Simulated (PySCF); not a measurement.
# OsBr₄: ligand-field states

What do calculations give for the ligand-field states of OsBr₄?

Computed with PySCF 2.14.0 and routines of our own; the level stands in each step. Atoms count from 0.

### Step 1. The system as given

5 atoms, charge 0, states of the metal's open shell are computed; geometry from: model geometry, bond lengths from ionic radii.

### Step 2. Ligand-field states: state-averaged CASSCF

What the job is given:

```
{"job": {"kind": "lf", "basis": {"metal": "x2c-TZVPall", "ligand": "x2c-SVPall"}, "nevpt": true}, "charge": 0, "metal": "Os", "open_shell": "d4"}
Os     0.000000     0.000000     0.000000
Br     1.368320     1.368320     1.368320
Br    -1.368320    -1.368320     1.368320
Br    -1.368320     1.368320    -1.368320
Br     1.368320    -1.368320    -1.368320
```

Level: state-averaged CASSCF of the metal d shell, SC-NEVPT2 on the averaged canonical orbitals, state-interaction spin-orbit coupling.

Launch:

```
$ OMP_NUM_THREADS=1 python lf_run.py task.json out
```

The driver reads the jobs from task.json and runs them one after another.

The program printed:

```text
basis functions 209, electrons 216, active (4e, 5o)
stage 1: DIIS on the effective Fock matrix, level shift 0.30
cycle   1  E = -27667.2340674873  dE = -2.767e+04  max|g| = 9.481e-01
cycle   2  E = -27666.9069454884  dE =  3.271e-01  max|g| = 6.903e-01
cycle   3  E = -27667.9020051128  dE = -9.951e-01  max|g| = 4.787e-01
cycle   4  E = -27668.2457933247  dE = -3.438e-01  max|g| = 3.707e-01
cycle   5  E = -27668.2925068622  dE = -4.671e-02  max|g| = 3.173e-01
cycle   6  E = -27668.3629689688  dE = -7.046e-02  max|g| = 1.816e-01
cycle   7  E = -27668.3879182455  dE = -2.495e-02  max|g| = 1.016e-01
cycle   8  E = -27668.3977651865  dE = -9.847e-03  max|g| = 5.238e-02
cycle   9  E = -27668.4004806090  dE = -2.715e-03  max|g| = 3.056e-02
cycle  10  E = -27668.4008770672  dE = -3.965e-04  max|g| = 2.622e-02
cycle  11  E = -27668.4015314100  dE = -6.543e-04  max|g| = 1.416e-02
...
cycle  32  E = -27668.4018013109  dE = -1.039e-08  max|g| = 1.307e-04
cycle  33  E = -27668.4018013176  dE = -6.741e-09  max|g| = 1.112e-04
cycle  34  E = -27668.4018013220  dE = -4.424e-09  max|g| = 9.267e-05
cycle  35  E = -27668.4018013251  dE = -3.038e-09  max|g| = 7.521e-05
cycle  36  E = -27668.4018013273  dE = -2.183e-09  max|g| = 6.284e-05
cycle  37  E = -27668.4018013288  dE = -1.532e-09  max|g| = 5.499e-05
cycle  38  E = -27668.4018013299  dE = -1.102e-09  max|g| = 4.629e-05
cycle  39  E = -27668.4018013306  dE = -7.567e-10  max|g| = 3.701e-05
cycle  40  E = -27668.4018013312  dE = -5.239e-10  max|g| = 3.145e-05
stage 2: quasi-Newton rotations from the point of smallest gradient
cycle  43  E = -27668.4018013321  dE = -9.386e-10  max|g| = 9.734e-06
converged average energy = -27668.4018013321

 mult deg   label        CASSCF/cm-1   NEVPT2/cm-1
   1   1   1A1                 0.0           0.0
   3   3   3T1              4600.6        7113.6
   5   3   5T2              2856.2        8217.0
   3   3   3T2              6476.9        8915.1
   1   3   1T1              8708.1       10963.8
   1   3   1T2             14243.9       15686.8
   3   2   3E              13342.6       16811.1
   3   3   3T1             13875.2       17731.6
   3   3   3T2             14175.5       17897.3
   3   3   3T1             16742.0       19703.9
   3   3   3T2             18424.4       20842.7
   5   2   5E              15076.7       21118.7
   1   2   1E              18377.8       21700.2
   1   3   1T2             19330.0       21746.1
   1   1   1A1             18800.4       21856.2
   3   1   3A2             20790.1       23326.6
   1   1   1A2             21164.0       23661.7
   1   3   1T1             22866.6       25174.1
   1   3   1T2             24711.0       26211.5
   3   3   3T1             23725.3       27391.8
   1   2   1E              26577.2       27821.8
   3   3   3T1             27044.7       28375.5
   3   3   3T2             25711.8       28952.0
   3   2   3E              25770.3       29866.5
   3   1   3A1             27971.9       30885.9
   1   3   1T2             28559.3       31071.4
   1   2   1E              30261.0       32235.3
   3   2   3E              31054.8       32750.4
   1   3   1T2             34090.6       33426.1
   3   1   3A2             34316.3       33754.2
   1   1   1A2             32556.6       34359.6
   1   3   1T1             33515.7       34550.3
   1   1   1A1             34283.1       35583.7
   3   3   3T2             36569.7       35813.0
   3   3   3T1             36697.2       36256.9
   1   1   1A1             41208.8       38963.2
   1   2   1E              43276.3       39539.3
   1   3   1T1             41472.8       39954.3
   1   3   1T2             39911.6       40404.6
   3   3   3T1             42227.4       42343.6
   1   2   1E              46631.0       45454.6
   1   3   1T2             54865.3       49419.6
   1   1   1A1             65012.9       55725.6

spin-orbit levels / cm-1
      0.00  x1  1A1 0.55 3T1 0.36 5T2 0.06
   7400.74  x3  3T1 0.51 5T2 0.44
   8177.91  x1  5T2 0.42 1A1 0.33 3T1 0.12
   9025.39  x3  3T1 0.51 5T2 0.44
   9507.16  x2  3T1 0.51 5T2 0.40
  10465.91  x3  3T2 0.59 5T2 0.31 3A2 0.03
  10471.25  x3  3T2 0.44 5T2 0.43 1T1 0.06
  11038.80  x2  3T2 0.50 3T1 0.23 5T2 0.18
  11227.11  x1  3T2 0.90 3T2 0.04 3T2 0.03
  12940.32  x3  1T1 0.54 5T2 0.23 3T1 0.11
  13849.33  x3  5T2 0.66 3T2 0.15 3T1 0.14
  14358.67  x3  5T2 0.46 3T1 0.27 3T2 0.11
  14471.49  x3  5T2 0.49 3T1 0.28 3T2 0.11
  15363.43  x1  5T2 0.44 3T1 0.34 1A1 0.10
  15467.69  x3  5T2 0.35 3T2 0.30 3T1 0.17
  15579.45  x2  3T2 0.39 5T2 0.35 3T1 0.15
  17257.19  x3  1T2 0.52 3E 0.15 3T2 0.12
  20983.11  x1  3T1 0.48 5E 0.29 3T1 0.12
  21007.71  x2  3T1 0.51 5E 0.18 3T2 0.18
  21121.83  x3  3E 0.33 3T1 0.25 3T2 0.19
  21172.07  x3  3E 0.75 3T1 0.05 3T2 0.04
  21799.81  x3  3T1 0.28 5E 0.26 1T1 0.15
  21878.56  x3  3E 0.37 3T1 0.31 3T2 0.14
  21977.21  x1  3T2 0.85 3T2 0.05 3T2 0.04
  22021.81  x3  3T2 0.51 3T1 0.22 5E 0.10
  22046.34  x1  3T1 0.37 3T1 0.36 3T1 0.07
```

Wall time 1.9 min (1 thread of Intel Xeon Platinum 8259CL at 2.50GHz, shared host); peak memory 0.68 GiB.

Warnings kept with the result: strongly covalent, metal-shell active space is small for this complex.

From this job:

```csv
quantity,value
spin-orbit constant ζ,2293 cm⁻¹
```

Powder susceptibility:

```csv
T (K),χT (cm³ K/mol),μ(eff)
2,0.000,0.05
5,0.001,0.08
10,0.002,0.11
20,0.003,0.16
30,0.005,0.20
50,0.008,0.25
75,0.012,0.31
100,0.016,0.36
150,0.024,0.44
200,0.032,0.51
250,0.040,0.57
300,0.048,0.62
```

### Step 3. Ligand-field states: state-averaged CASSCF (bond length × 0.92)

What the job is given:

```
{"job": {"kind": "lf", "basis": {"metal": "x2c-TZVPall", "ligand": "x2c-SVPall"}, "nevpt": true, "reuse": true}, "charge": 0, "metal": "Os", "open_shell": "d4"}
Os     0.000000     0.000000     0.000000
Br     1.258854     1.258854     1.258855
Br    -1.258854    -1.258854     1.258855
Br    -1.258854     1.258854    -1.258855
Br     1.258854    -1.258854    -1.258855
```

Method: state-averaged CASSCF of the metal d shell, SC-NEVPT2 on the averaged canonical orbitals, state-interaction spin-orbit coupling.

The program printed:

```text
basis functions 209, electrons 216, active (4e, 5o)
start from the orbitals of the previous structure
stage 1: DIIS on the effective Fock matrix, level shift 0.30
cycle   1  E = -27660.6712957955  dE = -2.766e+04  max|g| = 7.486e+01
cycle   2  E = -27666.5881900999  dE = -5.917e+00  max|g| = 8.212e-01
cycle   3  E = -27667.3031828383  dE = -7.150e-01  max|g| = 7.280e-01
cycle   4  E = -27668.2357297398  dE = -9.325e-01  max|g| = 2.374e-01
cycle   5  E = -27668.3037579709  dE = -6.803e-02  max|g| = 6.311e-02
cycle   6  E = -27668.3080593796  dE = -4.301e-03  max|g| = 2.523e-02
cycle   7  E = -27668.3088831833  dE = -8.238e-04  max|g| = 1.056e-02
cycle   8  E = -27668.3090925279  dE = -2.093e-04  max|g| = 5.639e-03
cycle   9  E = -27668.3091540868  dE = -6.156e-05  max|g| = 3.190e-03
cycle  10  E = -27668.3091703523  dE = -1.627e-05  max|g| = 1.818e-03
cycle  11  E = -27668.3091751044  dE = -4.752e-06  max|g| = 9.143e-04
cycle  12  E = -27668.3091763879  dE = -1.283e-06  max|g| = 4.614e-04
cycle  13  E = -27668.3091767163  dE = -3.283e-07  max|g| = 2.345e-04
cycle  14  E = -27668.3091767986  dE = -8.240e-08  max|g| = 1.317e-04
cycle  15  E = -27668.3091768274  dE = -2.870e-08  max|g| = 7.810e-05
cycle  16  E = -27668.3091768364  dE = -9.011e-09  max|g| = 3.138e-05
cycle  17  E = -27668.3091768392  dE = -2.852e-09  max|g| = 1.817e-05
cycle  18  E = -27668.3091768401  dE = -9.131e-10  max|g| = 1.395e-05
cycle  19  E = -27668.3091768405  dE = -3.238e-10  max|g| = 9.194e-06
converged average energy = -27668.3091768405

 mult deg   label        CASSCF/cm-1   NEVPT2/cm-1
   1   1   1A1                 0.0           0.0
   3   3   3T1              7918.7        9379.1
   3   3   3T2              9382.3       10691.4
   1   3   1T1             11387.2       12546.5
   5   3   5T2              9847.6       13455.0
   1   3   1T2             17327.9       16661.8
   3   2   3E              19025.7       20518.1
   3   3   3T1             19553.5       21646.5
   3   3   3T2             20034.8       21748.9
   3   3   3T1             22939.3       23591.4
   3   3   3T2             24139.7       24333.8
   1   2   1E              23414.5       24910.2
   1   1   1A1             23837.9       25034.7
   1   3   1T2             24157.4       25133.3
   1   1   1A2             25875.9       26266.7
   3   1   3A2             26718.4       26861.8
   5   2   5E              24711.0       27836.8
   1   3   1T1             28187.7       28175.1
   1   3   1T2             30535.3       29278.7
   3   3   3T1             30116.3       29861.9
   1   2   1E              30895.2       30260.2
   3   3   3T1             33453.8       33702.9
   1   3   1T2             34886.5       33916.0
   3   3   3T2             33938.7       34505.0
   1   2   1E              36174.2       34785.1
   3   2   3E              34270.1       35303.2
   3   1   3A1             36191.1       36318.0
   1   3   1T2             39226.7       37507.3
   3   2   3E              39639.4       38138.6
   3   1   3A2             41198.4       38572.0
   1   1   1A1             41341.3       38591.6
   1   1   1A2             39887.8       39188.9
   1   3   1T1             41063.3       39387.9
   3   3   3T2             43121.5       40166.9
   3   3   3T1             43706.6       40698.9
   1   2   1E              47390.2       42615.0
   1   1   1A1             46237.0       42633.8
   1   3   1T1             47666.3       43784.7
   1   3   1T2             48189.2       45050.8
   3   3   3T1             52125.8       49389.0
   1   2   1E              55926.4       51679.2
   1   3   1T2             62282.7       54527.8
   1   1   1A1             71118.4       59858.0

spin-orbit levels / cm-1
      0.00  x1  1A1 0.74 3T1 0.24
   9812.24  x2  3T1 0.72 5T2 0.25
   9812.25  x1  3T1 0.72 5T2 0.25
  10229.94  x1  3T1 0.40 5T2 0.27 1A1 0.22
  10824.47  x3  3T1 0.78 5T2 0.19
  10954.46  x1  3T1 0.77 5T2 0.16
  10954.49  x1  3T1 0.77 5T2 0.16
  11832.54  x2  3T2 0.83 5T2 0.10
  11832.55  x1  3T2 0.83 5T2 0.10
  12132.57  x1  3T2 0.73 5T2 0.16 1T1 0.05
  12132.60  x2  3T2 0.73 5T2 0.16 1T1 0.05
  12141.99  x1  3T2 0.94
  12253.56  x1  3T2 0.76 5T2 0.11 3T1 0.07
  12253.60  x1  3T2 0.76 5T2 0.11 3T1 0.07
  13944.68  x3  1T1 0.80 3T1 0.09 3T2 0.03
  16580.13  x3  5T2 0.85 3T2 0.07 1T2 0.03
  16837.22  x3  5T2 0.82 3T2 0.12
  17055.03  x1  5T2 0.75 3T1 0.17
  17055.05  x2  5T2 0.75 3T1 0.17
  17338.09  x1  5T2 0.69 3T2 0.16 3T1 0.09
  17338.13  x1  5T2 0.69 3T2 0.16 3T1 0.09
  17570.43  x2  5T2 0.68 3T1 0.23 3T2 0.04
  17570.45  x1  5T2 0.68 3T1 0.23 3T2 0.04
  17800.20  x1  1T2 0.71 5T2 0.07 3E 0.06
  17800.21  x2  1T2 0.71 5T2 0.07 3E 0.06
  17812.56  x1  5T2 0.65 3T1 0.24 1A1 0.03
  23251.96  x3  3E 0.88 3T2 0.03 3T2 0.03
  23321.70  x3  3E 0.79 1T2 0.07 3T2 0.03
  24004.36  x1  3T1 0.89 5E 0.10
  24018.53  x2  3T1 0.80 5E 0.09 3T2 0.04
```

Wall time 61 s (1 thread of Intel Xeon Platinum 8259CL at 2.50GHz, shared host); peak memory 0.69 GiB.

Warnings kept with the result: an active orbital is not mainly the metal shell.

An active orbital is only 52 % metal, under the run's own bar for a metal shell, so levels, ζ, ground spin and magnetism of this run may not be those of the metal's shell and are not read here.

### Step 4. Ligand-field states: state-averaged CASSCF (bond length × 0.96)

What the job is given:

```
{"job": {"kind": "lf", "basis": {"metal": "x2c-TZVPall", "ligand": "x2c-SVPall"}, "nevpt": true, "reuse": true}, "charge": 0, "metal": "Os", "open_shell": "d4"}
Os     0.000000     0.000000     0.000000
Br     1.313587     1.313587     1.313588
Br    -1.313587    -1.313587     1.313588
Br    -1.313587     1.313587    -1.313588
Br     1.313587    -1.313587    -1.313588
```

Level: state-averaged CASSCF of the metal d shell, SC-NEVPT2 on the averaged canonical orbitals, state-interaction spin-orbit coupling.

The program printed:

```text
basis functions 209, electrons 216, active (4e, 5o)
start from the orbitals of the previous structure
stage 1: DIIS on the effective Fock matrix, level shift 0.30
cycle   1  E = -27665.6575143157  dE = -2.767e+04  max|g| = 4.483e+01
cycle   2  E = -27668.3073283736  dE = -2.650e+00  max|g| = 3.411e-01
cycle   3  E = -27668.3677717041  dE = -6.044e-02  max|g| = 6.087e-02
cycle   4  E = -27668.3718991232  dE = -4.127e-03  max|g| = 3.515e-02
cycle   5  E = -27668.3743197365  dE = -2.421e-03  max|g| = 1.473e-02
cycle   6  E = -27668.3745663672  dE = -2.466e-04  max|g| = 9.560e-03
cycle   7  E = -27668.3746511656  dE = -8.480e-05  max|g| = 5.591e-03
cycle   8  E = -27668.3746756285  dE = -2.446e-05  max|g| = 3.033e-03
cycle   9  E = -27668.3746825010  dE = -6.872e-06  max|g| = 1.645e-03
cycle  10  E = -27668.3746842431  dE = -1.742e-06  max|g| = 8.347e-04
cycle  11  E = -27668.3746847198  dE = -4.767e-07  max|g| = 4.195e-04
cycle  12  E = -27668.3746848401  dE = -1.203e-07  max|g| = 2.054e-04
cycle  13  E = -27668.3746848735  dE = -3.341e-08  max|g| = 9.997e-05
cycle  14  E = -27668.3746848830  dE = -9.473e-09  max|g| = 5.352e-05
cycle  15  E = -27668.3746848865  dE = -3.522e-09  max|g| = 3.345e-05
cycle  16  E = -27668.3746848877  dE = -1.211e-09  max|g| = 2.216e-05
cycle  17  E = -27668.3746848882  dE = -4.220e-10  max|g| = 1.581e-05
cycle  18  E = -27668.3746848884  dE = -1.965e-10  max|g| = 1.154e-05
cycle  19  E = -27668.3746848885  dE = -1.201e-10  max|g| = 7.717e-06
converged average energy = -27668.3746848885

 mult deg   label        CASSCF/cm-1   NEVPT2/cm-1
   1   1   1A1                 0.0           0.0
   3   3   3T1              6186.6        8091.0
   3   3   3T2              7905.4        9662.2
   5   3   5T2              6174.8       10527.1
   1   3   1T1              9996.1       11625.9
   1   3   1T2             15774.4       16044.1
   3   2   3E              16054.7       18415.5
   3   3   3T1             16584.7       19429.7
   3   3   3T2             16953.8       19563.1
   3   3   3T1             19673.8       21377.1
   3   3   3T2             21116.9       22329.8
   1   2   1E              20768.3       23048.4
   1   1   1A1             21195.3       23193.1
   1   3   1T2             21601.4       23213.9
   5   2   5E              19587.3       24053.1
   1   1   1A2             23429.2       24734.0
   3   1   3A2             23691.5       24891.5
   1   3   1T1             25431.1       26442.9
   1   3   1T2             27461.6       27511.3
   3   3   3T1             27058.0       28710.9
   1   2   1E              28704.2       28822.0
   3   3   3T1             29809.6       30347.7
   3   3   3T2             29561.9       31371.7
   3   2   3E              29759.4       32217.3
   1   3   1T2             31732.2       32511.4
   3   1   3A1             31842.1       33242.6
   1   2   1E              33208.3       33457.3
   1   3   1T2             36339.6       34920.7
   3   2   3E              35059.7       35101.6
   3   1   3A2             37490.8       35804.8
   1   1   1A2             35992.5       36441.3
   1   3   1T1             37025.0       36638.2
   1   1   1A1             37938.7       37229.9
   3   3   3T2             39649.0       37687.9
   3   3   3T1             40024.9       38178.1
   1   1   1A1             43336.8       40225.9
   1   2   1E              45058.4       40654.7
   1   3   1T1             44382.7       41599.8
   1   3   1T2             43836.0       42510.6
   3   3   3T1             46706.5       45461.8
   1   2   1E              50900.3       48189.4
   1   3   1T2             58205.3       51556.3
   1   1   1A1             67753.7       57462.5

spin-orbit levels / cm-1
      0.00  x1  1A1 0.64 3T1 0.31 5T2 0.03
   8452.01  x3  3T1 0.61 5T2 0.35
   9018.46  x1  5T2 0.36 1A1 0.28 3T1 0.24
   9834.28  x3  3T1 0.65 5T2 0.31
  10137.43  x2  3T1 0.66 5T2 0.26 1E 0.03
  11037.75  x3  3T2 0.72 5T2 0.19
  11224.43  x3  3T2 0.58 5T2 0.28 1T1 0.07
  11504.78  x1  3T2 0.92 3T2 0.03
  11531.19  x2  3T2 0.63 5T2 0.18 3T1 0.12
  13416.33  x3  1T1 0.68 5T2 0.12 3T1 0.11
  14922.38  x3  5T2 0.79 3T2 0.12 3T1 0.05
  15234.59  x3  5T2 0.64 3T2 0.16 3T1 0.11
  15369.85  x3  5T2 0.63 3T1 0.24 3T2 0.05
  16094.60  x2  5T2 0.51 3T2 0.28 3T1 0.13
  16096.54  x3  5T2 0.52 3T1 0.24 3T2 0.15
  16250.62  x1  5T2 0.54 3T1 0.31 1A1 0.06
  17404.27  x3  1T2 0.64 3E 0.11 3T2 0.09
  21976.06  x3  3E 0.85 3T2 0.04
  22050.08  x3  3E 0.60 3T2 0.09 3T1 0.08
  22289.78  x1  3T1 0.72 5E 0.19 3T1 0.05
  22291.55  x2  3T1 0.62 3T2 0.16 5E 0.12
  22677.78  x3  3T1 0.61 3E 0.14 3T2 0.12
  22840.56  x3  3T1 0.52 5E 0.17 1T1 0.11
  22882.08  x1  3T2 0.91
  22938.23  x3  3T2 0.70 3T1 0.15 5E 0.04
  23060.59  x2  3T2 0.67 3T1 0.11 5E 0.06
```

It took 62 s on 1 thread of Intel Xeon Platinum 8259CL at 2.50GHz, shared host; peak memory 0.69 GiB.

Warnings kept with the result: strongly covalent, metal-shell active space is small for this complex.

Key values:

```csv
quantity,value
spin-orbit constant ζ,2134 cm⁻¹
```

Powder susceptibility:

```csv
T (K),χT (cm³ K/mol),μ(eff)
2,0.000,0.04
20,0.003,0.14
100,0.013,0.32
300,0.038,0.55
```

[end of part 1 of 2]
